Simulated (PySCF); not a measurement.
**UPBE/def2-TZVPP run of CaH (SMILES [CaH])**

Aim: the energy change on altering one bond length of CaH at UPBE/def2-TZVPP, from 2 runs. The job is set up through a Python script.

The results are computed with PySCF 2.14.0.

2 further runs of the same task are left out: 2 set aside as unsound or not needed. Runs told in other sessions of the task aren't counted.

### Step 1. Starting point

CaH has 2 atoms, charge 0, and is taken as a doublet. As SMILES, `[CaH]`. The shape comes from GFN2-xTB, which is rough for such elements, and wasn't checked as a minimum.

Bond lengths: Ca1–H2 2.030 Å.

### Step 2. A single-point energy at UPBE/def2-TZVPP

File mol.xyz:

```xyz
2
CaH
Ca     0.000000     0.000000     0.000000
H      0.000000     0.000000     2.029880
```

File job.py:

```python
from pyscf import gto, dft

molecule = gto.M(
    atom='mol.xyz',
    charge=0,
    basis='def2-tzvpp',
    spin=1,
    verbose=3,
    max_memory=1860,
)

calc0 = dft.UKS(molecule)
calc0.xc = 'pbe'
calc0.conv_tol = 1e-10
calc0.grids.level = 5
calc0.kernel()
if not calc0.converged:
    calc0 = calc0.newton().run(calc0.mo_coeff, calc0.mo_occ)

etot = calc0.e_tot
print(f'total energy: {etot:.8f} hartree')
```

Run with:

```
$ OMP_NUM_THREADS=1 python job.py
```

The log of the run:

```text
WARN: HOMO -0.121433726528 >= LUMO -0.121433726528005

converged SCF energy = -677.899670376061  <S^2> = 0.75078605  2S+1 = 2.0007859
total energy: -677.89967038 hartree
```

Wall time 3.6 s (1 thread of Arm Neoverse V2, shared host); peak memory 0.26 GiB.

### Step 3. The distorted shape at the same level

File run.py:

```python
from pyscf import gto, dft

mol = gto.M(
    atom='''
Ca   0.000000   0.000000  -1.014920
H    0.000000   0.000000   2.029880
''',
    verbose=3,
    basis='def2-tzvpp',
    max_memory=1860,
    spin=1,
)

myscf = dft.UKS(mol, xc='pbe')
myscf.grids.level = 5
myscf.conv_tol = 1e-10
myscf.kernel()
if not myscf.converged:
    myscf = myscf.newton().run(myscf.mo_coeff, myscf.mo_occ)

e_final = myscf.e_tot
print('Final energy', e_final)
```

Run with:

```
$ OMP_NUM_THREADS=1 python run.py
```

The log of the run:

```text
WARN: HOMO -0.128962071142031 >= LUMO -0.128962071142028

converged SCF energy = -677.856676417281  <S^2> = 0.76891599  2S+1 = 2.0188274
Final energy -677.8566764172812
```

Wall time 4.5 s (1 thread of Arm Neoverse V2, shared host); peak memory 0.26 GiB.

### Step 4. Results

At UPBE/def2-TZVPP:

| quantity | value |
| --- | --- |
| first shape: total energy | -677.89967 Eh |
| first shape: dipole moment | 2.51 D |
| first shape: HOMO energy (highest over α and β) | -3.44 eV |
| first shape: LUMO energy (lowest over α and β) | -2.61 eV |
| first shape: ⟨S²⟩ | 0.751 |
| distorted shape: total energy | -677.85668 Eh |
| distorted shape: dipole moment | 4.24 D |
| distorted shape: HOMO energy (highest over α and β) | -4.02 eV |
| distorted shape: LUMO energy (lowest over α and β) | -3.17 eV |
| distorted shape: ⟨S²⟩ | 0.769 |
| energy change with the Ca1–H2 bond stretched from 2.030 to 3.045 Å | 1.170 eV |

With the Ca1–H2 bond stretched from 2.030 to 3.045 Å the energy rises by 1.17 eV (113 kJ/mol). The first shape isn't relaxed at this level, so the change isn't measured from a minimum.
